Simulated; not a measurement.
**C2H6OSSi: ring puckering**

Computed with an electronic-structure code. Level: RKS PBE0-D4/def2-SVP.

### Step 1. The system as given

SMILES `C1CS[SiH2]O1`, 11 atoms, charge 0, spin multiplicity 1.

Atoms are counted from 1 here; the program's logs count them from 0.

Bond lengths: C1–C2 1.530 Å, C1–O5 1.424 Å, C1–H6 1.116 Å, C1–H7 1.112 Å, C2–S3 1.859 Å, C2–H8 1.108 Å, C2–H9 1.109 Å, S3–Si4 2.169 Å, Si4–O5 1.693 Å, Si4–H10 1.505 Å, Si4–H11 1.502 Å. Angles: C2–C1–O5 110.1°, C2–C1–H6 109.7°, C2–C1–H7 110.3°, O5–C1–H6 110.7°, O5–C1–H7 108.0°, H6–C1–H7 107.9°, C1–C2–S3 108.9°, C1–C2–H8 111.6°, C1–C2–H9 111.3°, S3–C2–H8 107.1°, S3–C2–H9 109.1°, H8–C2–H9 108.7°, C2–S3–Si4 89.4°, S3–Si4–O5 98.3°, S3–Si4–H10 110.5°, S3–Si4–H11 116.7°, O5–Si4–H10 114.0°, O5–Si4–H11 108.1° and more.

Geometry (Å):

```mol
C2H6OSSi
  3D, bonds by distance, orders not assigned

 11 11  0  0  0  0  0  0  0  0999 V2000
   -0.7668    0.7737    0.2934 C   0  0
   -0.2904   -0.3425    1.2256 C   0  0
    1.4140   -0.8737    0.7085 S   0  0
    0.9134   -0.3970   -1.3474 Si  0  0
   -0.5508    0.4033   -1.0639 O   0  0
   -0.2286    1.7209    0.5348 H   0  0
   -1.8551    0.9532    0.4319 H   0  0
   -0.2183    0.0057    2.2753 H   0  0
   -0.9713   -1.2173    1.1864 H   0  0
    1.9763    0.4730   -1.9614 H   0  0
    0.6428   -1.5565   -2.2624 H   0  0
  1  2  8  0
  1  5  8  0
  1  6  8  0
  1  7  8  0
  2  3  8  0
  2  8  8  0
  2  9  8  0
  3  4  8  0
  4  5  8  0
  4 10  8  0
  4 11  8  0
M  END
```

This geometry comes from a loose relaxation at PBE in a small basis, which is not shown.

### Step 3. Plan of the scan

First coordinate, ring dihedral C2–S3–Si4–O5: 9 values from −45.0 °. Second coordinate, ring dihedral Si4–O5–C1–C2: 9 values from −45.0 °.

Energies count from the relaxed molecule at the same level. Points are written as (first, second).

(The set-up runs are not shown.)

### Step 4. Grid point (−22.5°, 0.0°)

Contents of input.yaml:

```yaml
crystal:
  periodic: [false, false, false]
  atoms:
    - { symbol: C, position_ang: [-0.949335, 0.577851, 0.230849] }
    - { symbol: C, position_ang: [-0.0378, -0.070666, 1.263073] }
    - { symbol: S, position_ang: [1.130734, -1.326494, 0.596067] }
    - { symbol: Si, position_ang: [0.990826, -0.284536, -1.278922] }
    - { symbol: O, position_ang: [-0.476607, 0.501393, -1.093623] }
    - { symbol: H, position_ang: [-0.937377, 1.657131, 0.462881] }
    - { symbol: H, position_ang: [-2.001602, 0.256999, 0.310556] }
    - { symbol: H, position_ang: [0.520482, 0.647798, 1.882091] }
    - { symbol: H, position_ang: [-0.674902, -0.653907, 1.943942] }
    - { symbol: H, position_ang: [2.048837, 0.749558, -1.481639] }
    - { symbol: H, position_ang: [0.985722, -1.204607, -2.447466] }
basis:
  gaussian: { orbitals: def2-SVP }
hamiltonian:
  xc: pbe0
  dispersion: d4
output:
  forces: true
relax:
  f_tol: 0.02
  max_steps: 50
  escape_saddle: false
  constraints: [{ sites: [1, 2, 3, 4] }, { sites: [3, 4, 0, 1] }]
scf:
  lower_state_search: "off"
```

Run with:

```sh
$ dft run input.yaml --threads 1 --pin off --max-ram 2560MiB --backend cpu --events-out ev --progress --plain --runs-dir out
```

Q: Estimate wall time and peak memory on 1 thread of Arm Neoverse V2, shared host.

About 16 s, with a peak of 0.21 GiB.
